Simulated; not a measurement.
# CdIn2: a trial structure relaxed, part 2 of 2

Aim: relax CdIn2 from this start, CaC2 type (I4/mmm, No. 139), and see where it ends.

DFT PBE, scalar-relativistic, plane waves, PAW. The steps go on from the part before.

## Step 4: Full relaxation

input.yaml reads:

```yaml
crystal:
  lattice:
    - [-2.0039851143, 2.0039851143, 4.9282219425]
    - [2.0039851143, -2.0039851143, 4.9282219425]
    - [2.0039851143, 2.0039851143, -4.9282219425]
  atoms:
    - { symbol: Cd, position: [0.0, 0.0, 0.0] }
    - { symbol: In, position: [0.6657960773, 0.6657960773, 0.0] }
    - { symbol: In, position: [0.3342039227, 0.3342039227, 0.0] }
basis:
  ecutwfc: 420
kpoints:
  mp_grid: { grid: [16, 16, 16] }
hamiltonian:
  xc: pbe
scf:
  occupations: { method: gaussian, width: 0.1 }
output:
  forces: true
  stress: true
  eigenvalues: true
relax:
  adjacent_minimum: "off"
  f_tol: 0.01
  max_steps: 80
  cell: { stress_tol: 0.05 }
```

Launch:

```sh
> dft run input.yaml --threads 1 --pin off --max-ram 2560MiB --backend cpu --events-out ev --progress --plain --runs-dir out
```

The program printed:

```text
Warning: RAYON_NUM_THREADS=1 ignored (pool sized by the plan → 1); use --threads N
basis.fft_grid_basis auto: the FFT boxes are laid along the combinations [[1, 0, 1], [0, 1, 1], [0, 0, 1]] of the cell's own vectors, 4.008, 4.008 and 5.685 Å long. The dense box has 27×27×40 points. Along the cell's own vectors, as sized, it would have 40×40×40, 2.19 times as many. Of the 16 symmetry operations that the crystal satisfies within crystal.symmetry.tolerance (time reversal apart; of a slab, those that keep its plane) the dense box along the cell's own vectors carries 16, and the one as laid loses 12 of those. basis.fft_grid_basis: typed keeps the cell's own vectors: state it where this run's energies or levels are differenced outside the engine with another run's, or held beside a run that keeps those vectors.
Engine: dft, aarch64-unknown-linux-gnu
Pseudopotentials: kind: paw
Pseudopotential: Cd, paw, valence charge 20, recommended cutoff 420 eV (normal), Cd.paw
Pseudopotential: In, paw, valence charge 13, recommended cutoff 420 eV (normal), In.paw
Functional definition: PBE
  parameter kappa = 0.804
  parameter beta = 0.06672455060314922
  exchange = pbe_x(kappa = kappa, mu = beta*pi^2/3)
  correlation = pbe_c(beta = beta)
Crystal: 3 atoms, lattice volume = 79.166 Å³
Basis set: ecut = 420 eV, 1533 PW (Γ), FFT grids on a1+a3, a2+a3, a3, exchange–correlation on 54×54×80 points (8 copies of the dense FFT grid, shifted against one another)
Bands: 28, of which v1, the nominal top of the filled ones, is band 23 counted from 1 (22 counted from 0)
Symmetry: 16 space group operations
Space group: I4/mmm (ITA 139), of the structure as read, at distance tolerance 4.3e-5 Å
k-points: 349 of 4096
Non-local potential: Cd, projectors of the file, l = 0: 3, l = 1: 2, l = 2: 2, l = 3: 1
Non-local potential: In, projectors of the file, l = 0: 2, l = 1: 2, l = 2: 2, l = 3: 2
PAW form: soft (Blöchl's): semilocal exchange-correlation on the pseudo side does not see the compensation charge
PAW one-centre angular grid: Cd, 590 points (default); XC on 64 Gauss nodes
PAW one-centre angular grid: In, 590 points (default); XC on 64 Gauss nodes
Initial density: superposition of atomic densities (neutral atoms: chi_scale 0, normalization atom), corrected by the library's trained network
Initial wavefunctions: pseudopotential atomic-orbital guess
Functional: x = pbe(κ = 0.804, μ = 0.2195149727645171), c = pbe(β = 0.06672455060314922)
SCF iter   1: F=—  HF=-19450.040241 eV  |F-HF|=—  |Δ(HF+E_count)|=         —  Δρ=6.92e-4  dr2=3.32e-4  ethr=1.77e-3  ⟨swp⟩=6.1  Hψ=39217  notcnv=0
preconditioner: auto → Kerker (q_TF=auto, 2.492 Å⁻¹)  [metal: Δε(μ)=0.007 eV  Ē_g=13.956 eV  σ=0.100 eV  W_gap=0.04  n_scr=22 (ndim 8)  ℏωp=25.7 eV  f_vac=0.000  D(μ)=1.42/eV (n_scr^D=10)]
SCF iter   2: F=—  HF=-19450.040797 eV  |F-HF|=—  |Δ(HF+E_count)|=   5.55e-4  Δρ=4.70e-4  dr2=1.66e-4  ethr=7.22e-7  ⟨swp⟩=2.8  Hψ=21836  notcnv=0
SCF iter   3: F=—  HF=-19450.040845 eV  |F-HF|=—  |Δ(HF+E_count)|=   4.84e-5  Δρ=7.61e-5  dr2=6.44e-6  ethr=3.61e-7  ⟨swp⟩=2.0  Hψ=11078  notcnv=0
SCF iter   4: F=—  HF=-19450.040865 eV  |F-HF|=—  |Δ(HF+E_count)|=   1.96e-5  Δρ=4.30e-5  dr2=1.33e-6  ethr=1.40e-8  ⟨swp⟩=2.5  Hψ=15842  notcnv=0
SCF iter   5: F=—  HF=-19450.040865 eV  |F-HF|=—  |Δ(HF+E_count)|=   6.47e-8  Δρ=1.69e-5  dr2=2.35e-7  ethr=2.90e-9  ⟨swp⟩=2.0  Hψ=17161  notcnv=0
SCF iter   6: F=-19450.040865 eV  HF=-19450.040865 eV  |F-HF|=3.73e-9  |Δ(HF+E_count)|=   2.18e-8  Δρ=4.32e-6  dr2=1.98e-8  ethr=2.17e-10  ⟨swp⟩=6.2  Hψ=37096  notcnv=0
SCF 1 converged in 6 iterations: F = -19450.040865 eV  dr2 = 1.98e-8
relax step   1: F+E_penalty+E_count = -19450.04086463 eV  Δ(F+E_penalty+E_count) = +0.000e0 eV  max|allowed force component| = 2.367e-2 eV/Å  Δτ_max = 0.0000 Å  P = +0.283 GPa  Ω = 79.166 Å³  (6 SCF iters, dr2 threshold 1.00e-7 eV, accepted)
Crystal: 3 atoms, lattice volume = 79.716 Å³
Basis set: ecut = 420 eV, 1573 PW (Γ), FFT grids on a1+a3, a2+a3, a3, exchange–correlation on 54×54×80 points (8 copies of the dense FFT grid, shifted against one another)
Initial density: handed on by an earlier stage of this run
Initial wavefunctions: those handed on with the density
iter 1 solved again at ethr=1.32e-7 eV; its pass at ethr=3.10e-3 eV (dr2=6.05e-5 eV) is discarded
SCF iter   1: F=—  HF=-19450.041478 eV  |F-HF|=—  |Δ(HF+E_count)|=         —  Δρ=2.55e-4  dr2=6.52e-5  ethr=1.32e-7  ⟨swp⟩=3.1  Hψ=50362  notcnv=0
preconditioner: auto → Kerker (q_TF=auto, 2.489 Å⁻¹)  [metal: Δε(μ)=0.004 eV  Ē_g=13.938 eV  σ=0.100 eV  W_gap=0.02  n_scr=22 (ndim 8)  ℏωp=25.6 eV  f_vac=0.000  D(μ)=1.44/eV (n_scr^D=10)]
SCF iter   2: F=—  HF=-19450.041484 eV  |F-HF|=—  |Δ(HF+E_count)|=   5.25e-6  Δρ=1.43e-4  dr2=2.37e-5  ethr=1.32e-7  ⟨swp⟩=2.2  Hψ=12158  notcnv=0
SCF iter   3: F=—  HF=-19450.041480 eV  |F-HF|=—  |Δ(HF+E_count)|=   3.97e-6  Δρ=4.52e-5  dr2=3.68e-6  ethr=5.15e-8  ⟨swp⟩=1.2  Hψ=10006  notcnv=0
SCF iter   4: F=-19450.041479 eV  HF=-19450.041479 eV  |F-HF|=1.21e-7  |Δ(HF+E_count)|=   6.85e-7  Δρ=1.35e-5  dr2=2.33e-7  ethr=6.52e-10  ⟨swp⟩=3.4  Hψ=35888  notcnv=0
SCF 2 converged in 4 iterations: F = -19450.041479 eV  dr2 = 2.33e-7
relax step   2: F+E_penalty+E_count = -19450.04147886 eV  Δ(F+E_penalty+E_count) = -6.142e-4 eV  max|allowed force component| = 6.802e-3 eV/Å  Δτ_max = 0.0050 Å  P = +0.041 GPa  Ω = 79.716 Å³  energy of the carried Pulay correction = -1.603e-4 eV  (4 SCF iters, dr2 threshold 3.00e-7 eV, accepted)
Crystal: 3 atoms, lattice volume = 79.828 Å³
iter 1 solved again at ethr=2.69e-8 eV; its pass at ethr=3.10e-3 eV (dr2=1.24e-5 eV) is discarded
SCF iter   1: F=—  HF=-19450.041529 eV  |F-HF|=—  |Δ(HF+E_count)|=         —  Δρ=8.95e-5  dr2=6.98e-6  ethr=2.69e-8  ⟨swp⟩=3.2  Hψ=52907  notcnv=0
preconditioner: auto → Kerker (q_TF=auto, 2.489 Å⁻¹)  [metal: Δε(μ)=0.009 eV  Ē_g=13.930 eV  σ=0.100 eV  W_gap=0.05  n_scr=22 (ndim 8)  ℏωp=25.6 eV  f_vac=0.000  D(μ)=1.44/eV (n_scr^D=10)]
SCF iter   2: F=—  HF=-19450.041545 eV  |F-HF|=—  |Δ(HF+E_count)|=   1.59e-5  Δρ=5.52e-5  dr2=3.29e-6  ethr=1.52e-8  ⟨swp⟩=1.0  Hψ=9774  notcnv=0
SCF iter   3: F=—  HF=-19450.041544 eV  |F-HF|=—  |Δ(HF+E_count)|=   3.29e-7  Δρ=1.37e-5  dr2=3.85e-7  ethr=7.15e-9  ⟨swp⟩=1.5  Hψ=10018  notcnv=0
SCF iter   4: F=—  HF=-19450.041544 eV  |F-HF|=—  |Δ(HF+E_count)|=   6.30e-8  Δρ=5.70e-6  dr2=3.70e-8  ethr=8.38e-10  ⟨swp⟩=2.0  Hψ=12763  notcnv=0
SCF iter   5: F=-19450.041544 eV  HF=-19450.041544 eV  |F-HF|=2.95e-9  |Δ(HF+E_count)|=   5.46e-9  Δρ=2.41e-6  dr2=5.04e-9  ethr=7.50e-11  ⟨swp⟩=4.9  Hψ=34830  notcnv=0
SCF 3 converged in 5 iterations: F = -19450.041544 eV  dr2 = 5.04e-9
relax step   3: F+E_penalty+E_count = -19450.04154443 eV  Δ(F+E_penalty+E_count) = -6.557e-5 eV  max|allowed force component| = 4.815e-4 eV/Å  Δτ_max = 0.0025 Å  P = -0.010 GPa  Ω = 79.828 Å³  energy of the carried Pulay correction = -1.927e-4 eV  (5 SCF iters, dr2 threshold 3.45e-8 eV, accepted)
Crystal: 3 atoms, lattice volume = 79.842 Å³
iter 1 solved again at ethr=2.99e-8 eV; its pass at ethr=3.10e-3 eV (dr2=1.37e-5 eV) is discarded
SCF iter   1: F=—  HF=-19450.041575 eV  |F-HF|=—  |Δ(HF+E_count)|=         —  Δρ=6.73e-5  dr2=2.81e-6  ethr=2.99e-8  ⟨swp⟩=3.0  Hψ=53227  notcnv=0
preconditioner: auto → Kerker (q_TF=auto, 2.489 Å⁻¹)  [metal: Δε(μ)=0.004 eV  Ē_g=13.928 eV  σ=0.100 eV  W_gap=0.02  n_scr=22 (ndim 8)  ℏωp=25.6 eV  f_vac=0.000  D(μ)=1.45/eV (n_scr^D=10)]
SCF iter   2: F=—  HF=-19450.041601 eV  |F-HF|=—  |Δ(HF+E_count)|=   2.63e-5  Δρ=4.27e-5  dr2=1.40e-6  ethr=6.11e-9  ⟨swp⟩=1.0  Hψ=9775  notcnv=0
SCF iter   3: F=—  HF=-19450.041601 eV  |F-HF|=—  |Δ(HF+E_count)|=   1.07e-7  Δρ=8.34e-6  dr2=9.50e-8  ethr=3.04e-9  ⟨swp⟩=1.6  Hψ=10130  notcnv=0
SCF iter   4: F=—  HF=-19450.041601 eV  |F-HF|=—  |Δ(HF+E_count)|=   8.13e-9  Δρ=3.80e-6  dr2=1.57e-8  ethr=2.07e-10  ⟨swp⟩=2.0  Hψ=12859  notcnv=0
SCF iter   5: F=—  HF=-19450.041601 eV  |F-HF|=—  |Δ(HF+E_count)|=   1.85e-9  Δρ=1.43e-6  dr2=1.65e-9  ethr=3.41e-11  ⟨swp⟩=2.0  Hψ=16599  notcnv=0
SCF iter   6: F=—  HF=-19450.041601 eV  |F-HF|=—  |Δ(HF+E_count)|=  3.27e-10  Δρ=3.15e-7  dr2=1.06e-10  ethr=3.59e-12  ⟨swp⟩=2.0  Hψ=17415  notcnv=0
SCF iter   7: F=-19450.041601 eV  HF=-19450.041601 eV  |F-HF|=7.28e-12  |Δ(HF+E_count)|=  2.18e-11  Δρ=8.88e-8  dr2=9.25e-12  ethr=1.00e-12  ⟨swp⟩=5.9  Hψ=42622  notcnv=0
SCF 4 converged in 7 iterations: F = -19450.041601 eV  dr2 = 9.25e-12
relax step   4: F+E_penalty+E_count = -19450.04160144 eV  Δ(F+E_penalty+E_count) = -5.701e-5 eV  max|allowed force component| = 4.330e-3 eV/Å  Δτ_max = 0.0017 Å  P = -0.020 GPa  Ω = 79.842 Å³  energy of the carried Pulay correction = -1.966e-4 eV  (7 SCF iters, accepted)
Crystal: 3 atoms, lattice volume = 79.816 Å³
iter 1 solved again at ethr=4.85e-8 eV; its pass at ethr=3.10e-3 eV (dr2=2.23e-5 eV) is discarded
SCF iter   1: F=—  HF=-19450.041630 eV  |F-HF|=—  |Δ(HF+E_count)|=         —  Δρ=6.36e-5  dr2=3.43e-6  ethr=4.85e-8  ⟨swp⟩=3.1  Hψ=52681  notcnv=0
preconditioner: auto → Kerker (q_TF=auto, 2.489 Å⁻¹)  [metal: Δε(μ)=0.013 eV  Ē_g=13.929 eV  σ=0.100 eV  W_gap=0.07  n_scr=22 (ndim 8)  ℏωp=25.6 eV  f_vac=0.000  D(μ)=1.45/eV (n_scr^D=10)]
SCF iter   2: F=—  HF=-19450.041656 eV  |F-HF|=—  |Δ(HF+E_count)|=   2.63e-5  Δρ=4.37e-5  dr2=1.78e-6  ethr=7.47e-9  ⟨swp⟩=1.0  Hψ=9778  notcnv=0
SCF iter   3: F=—  HF=-19450.041657 eV  |F-HF|=—  |Δ(HF+E_count)|=   1.97e-7  Δρ=7.46e-6  dr2=3.95e-8  ethr=3.86e-9  ⟨swp⟩=2.0  Hψ=10988  notcnv=0
SCF iter   4: F=—  HF=-19450.041657 eV  |F-HF|=—  |Δ(HF+E_count)|=  7.97e-10  Δρ=2.80e-6  dr2=6.65e-9  ethr=8.59e-11  ⟨swp⟩=2.8  Hψ=17384  notcnv=0
SCF iter   5: F=—  HF=-19450.041657 eV  |F-HF|=—  |Δ(HF+E_count)|=  3.49e-10  Δρ=8.33e-7  dr2=4.66e-10  ethr=1.45e-11  ⟨swp⟩=2.0  Hψ=12946  notcnv=0
SCF iter   6: F=—  HF=-19450.041657 eV  |F-HF|=—  |Δ(HF+E_count)|=  1.46e-11  Δρ=2.88e-7  dr2=5.57e-11  ethr=1.01e-12  ⟨swp⟩=2.0  Hψ=17403  notcnv=0
SCF iter   7: F=-19450.041657 eV  HF=-19450.041657 eV  |F-HF|=0.00e0  |Δ(HF+E_count)|=  3.64e-12  Δρ=6.18e-8  dr2=3.48e-12  ethr=1.00e-12  ⟨swp⟩=5.4  Hψ=38682  notcnv=0
SCF 5 converged in 7 iterations: F = -19450.041657 eV  dr2 = 3.48e-12
relax step   5: F+E_penalty+E_count = -19450.04165652 eV  Δ(F+E_penalty+E_count) = -5.508e-5 eV  max|allowed force component| = 3.726e-3 eV/Å  Δτ_max = 0.0006 Å  P = -0.016 GPa  Ω = 79.816 Å³  energy of the carried Pulay correction = -1.893e-4 eV  (7 SCF iters, accepted)
Initial wavefunctions: pseudopotential atomic-orbital guess (no wavefunctions were taken with the density)
iter 1 solved again at ethr=2.40e-8 eV; its pass at ethr=3.10e-3 eV (dr2=1.10e-5 eV) is discarded
SCF iter   1: F=—  HF=-19450.041819 eV  |F-HF|=—  |Δ(HF+E_count)|=         —  Δρ=2.28e-5  dr2=6.95e-8  ethr=2.40e-8  ⟨swp⟩=3.8  Hψ=64874  notcnv=0
SCF iter   2: F=—  HF=-19450.041847 eV  |F-HF|=—  |Δ(HF+E_count)|=   2.78e-5  Δρ=1.14e-5  dr2=1.73e-8  ethr=1.51e-10  ⟨swp⟩=2.0  Hψ=17235  notcnv=0
SCF iter   3: F=—  HF=-19450.041847 eV  |F-HF|=—  |Δ(HF+E_count)|=   5.61e-8  Δρ=2.38e-6  dr2=1.10e-9  ethr=3.75e-11  ⟨swp⟩=2.2  Hψ=16004  notcnv=0
SCF iter   4: F=-19450.041847 eV  HF=-19450.041847 eV  |F-HF|=2.18e-11  |Δ(HF+E_count)|=   1.72e-9  Δρ=1.85e-7  dr2=2.26e-11  ethr=1.00e-12  ⟨swp⟩=4.9  Hψ=53063  notcnv=0
SCF 6 converged in 4 iterations: F = -19450.041847 eV  dr2 = 2.26e-11
relax step   6: F+E_penalty+E_count = -19450.04184681 eV  Δ(F+E_penalty+E_count) = -1.903e-4 eV  max|allowed force component| = 3.737e-3 eV/Å  Δτ_max = 0.0000 Å  P = -0.017 GPa  Ω = 79.816 Å³  stress off target by 2.32e-2 GPa  SCF on the basis re-selected at this cell (its energy is not comparable with the rows above)  (4 SCF iters)
basis re-selected at this cell: Δ(F+E_penalty+E_count) = -1.903e-4 eV, ΔP = -0.001 GPa vs the last step (what re-selecting the basis moved, of the pressure what is left beyond the Pulay correction that the steps carried, after the strain that the cell walked since its last selection, with what the two solves' SCF thresholds leave and, on support functions, any second-order correction that the steps lacked; it is no measure of the basis error at this ecutwfc). This SCF's stress stands 2.32e-2 GPa from its target on what of the cell is left free (relax.cell.stress_tol is 5.00e-2 GPa) and its largest allowed force component is 3.74e-3 eV/Å (relax.f_tol is 1.00e-2 eV/Å): within both
SCF converged after 4 iterations
Free energy (F): -19450.041847 eV
Harris-Foulkes:  -19450.041847 eV  (|F-HF|=2.18e-11)
Internal energy: -19450.034609 eV  (E = F + TS)
E sigma→0 (E₀):  -19450.038228 eV
Entropy (-TS):   -0.007237 eV (-2.412 meV/atom)
Fermi energy:    10.390880 eV
--- Per-component energies (eV) ---
  E_band       = -515.515889
  E_kinetic    = 986.451417
  E_local      = -5663.664491  (includes V_loc(G=0)·N_el)
  E_nonlocal   = 764.191203
  E_hartree    = 2477.584543
  E_xc         = -608.346401
  E_vxc        = -421.011039  (∫ρ·V_xc dr)
  E_paw        = -12386.486634  (= ΣΔE_a)
  E_vpaw       = -1136.651799  (= ΣTr[D̂ρ^β])
  E_aug_tail   = 0.000066  (compensation charges beyond the density's cutoff)
  E_ewald      = -5019.764313
  E_smearing   = -0.007237  (= −TS)
  E_closure    = 0.000000  (closes the sum)
  Σ components = -19450.041847   (vs F -19450.041847, Δ=0.00e0)
--- Forces (eV/Å), atoms counted from 1 ---
  atom   1  Cd     0.00000000    -0.00000000     0.00000000
  atom   2  In    -0.00000000    -0.00000000     0.00373749
  atom   3  In     0.00000000     0.00000000    -0.00373749
  max |Σ_I F_I| component: 3.47e-18 eV/Å
--- Stress (GPa, compression-positive) ---
       -0.023183      -0.000000       0.000000
       -0.000000      -0.023183      -0.000000
        0.000000       0.000000      -0.004524
  P = ⅓ Tr σ = -0.0170 GPa (-0.170 kbar)
--- Band table (eV; the first three rows and the last of 349) ---
  k-point 0: bands = ["-92.3461", "-53.3996", "-53.3996", "-53.3972", "-4.2358", "-4.2232", "-4.1509", "-4.1409", "-4.1409", "-4.1200", "-4.0682", "-4.0672", "-4.0672", "-3.9784", "1.4839", "1.6827", "1.6867", "1.7718", "1.7718", "1.8237", "8.0045", "8.6171", "12.6437", "12.7523", "12.7523", "13.2341", "13.3721", "13.3721"]
  k-point 1: bands = ["-92.3461", "-53.3996", "-53.3996", "-53.3972", "-4.2309", "-4.2281", "-4.1543", "-4.1498", "-4.1405", "-4.1093", "-4.0816", "-4.0654", "-4.0534", "-3.9769", "1.5429", "1.6905", "1.7113", "1.7682", "1.7687", "1.8198", "8.0762", "8.6948", "11.5327", "12.0970", "12.4275", "13.0543", "14.0141", "14.6543"]
  k-point 2: bands = ["-92.3461", "-53.3997", "-53.3997", "-53.3972", "-4.2431", "-4.2179", "-4.1603", "-4.1588", "-4.1384", "-4.0944", "-4.0930", "-4.0644", "-4.0408", "-3.9717", "1.6361", "1.7133", "1.7591", "1.7595", "1.7688", "1.9066", "8.2630", "8.9281", "10.5732", "11.0593", "11.7525", "12.3746", "15.4322", "16.0778"]
  k-point 348: bands = ["-92.3461", "-53.3996", "-53.3996", "-53.3972", "-4.2913", "-4.2513", "-4.2098", "-4.2060", "-4.2060", "-4.0535", "-3.9984", "-3.9984", "-3.9919", "-3.9760", "1.6683", "1.6832", "1.7973", "1.7973", "1.8229", "2.8801", "3.6034", "11.0533", "11.0533", "11.2763", "15.1406", "15.2964", "17.1419", "17.7237"]
--- Relaxed structure (5 steps of the walk, 5 accepted, 1 SCFs on fresh bases) ---
  F+E_penalty+E_count = -19450.04184681 eV   max|allowed force component| = 3.737e-3 eV/Å   (the final SCF, on the basis selected at the relaxed cell)
  cell:  # Å, volume = 79.8162 Å³
    - [-2.002441632043594, 2.002441632043594, 4.976354245443186]
    - [2.002441632043594, -2.002441632043594, 4.976354245443186]
    - [2.002441632043594, 2.002441632043594, -4.976354245443186]
  atoms:
    - { symbol: Cd, position: [7.333288321396135e-21, 7.333288321396103e-21, -5.81885757381501e-35] }
    - { symbol: In, position: [0.6648105702751727, 0.6648105702751727, 4.145871789964588e-35] }
    - { symbol: In, position: [0.33518942972482774, 0.33518942972482774, 3.05284405164645e-35] }
```

Run time: 3.9 min. Hardware: 1 thread of Arm Neoverse V1, shared host; peak memory 0.8 GiB.

The steps of the relaxation:

| step | energy from step 1 (eV/cell) | largest force component (eV/Å) | pressure (GPa) | volume (Å³) |
| --- | --- | --- | --- | --- |
| 1 | 0.0000 | 0.0237 | 0.28 | 79.17 |
| 2 | -0.0006 | 0.0068 | 0.04 | 79.72 |
| 3 | -0.0007 | 0.0005 | -0.01 | 79.83 |
| 4 | -0.0007 | 0.0043 | -0.02 | 79.84 |
| 5 | -0.0008 | 0.0037 | -0.02 | 79.82 |
| 6 | -0.0010 | 0.0037 | -0.02 | 79.82 |

Step 1 is the start. Step 6 repeats the geometry before it on a plane-wave basis chosen anew for that cell, so its energy need not be comparable with the rows above.

Lengths and angles in the start's conventional setting:

|  | before | after | change |
| --- | --- | --- | --- |
| a (Å) | 4.008 | 4.005 | -0.1 % |
| b (Å) | 4.008 | 4.005 | -0.1 % |
| c (Å) | 9.856 | 9.953 | +1.0 % |
| volume (Å³/atom) | 26.39 | 26.61 | +0.8 % |
| shortest distance (Å) | 3.268 | 3.273 | +0.1 % |
| space group (0.01 Å) | I4/mmm | I4/mmm | same |

Forces and stress were held to the start's 16 operations: a distortion of lower symmetry was not tested.

## Step 5: Results

What follows sums up all 2 parts. Changes of volume or cell count from the first structure of part 1.

Formation energies count from the elements, computed with the same settings in runs not shown here.

```
                          quantity                                                                      value
               cell (conventional)  a = 4.005 Å, b = 4.005 Å, c = 9.953 Å, α = 90.00°, β = 90.00°, γ = 90.00°
                       space group                                                           I4/mmm (No. 139)
                            volume                                                              26.61 Å³/atom
                   gap on the mesh                                                               none (metal)
formation energy from the elements                                                             +0.035 eV/atom
```

The space group stayed I4/mmm, and from the first guess the volume went from 25.38 to 26.61 Å³/atom. The formation energy of +0.03 eV/atom is positive, so the elements lie lower than this structure; another structure of the compound can lie lower. Where forces pass 15 eV/Å atoms stand far too close, the PAW spheres overlap strongly and those numbers are rough.
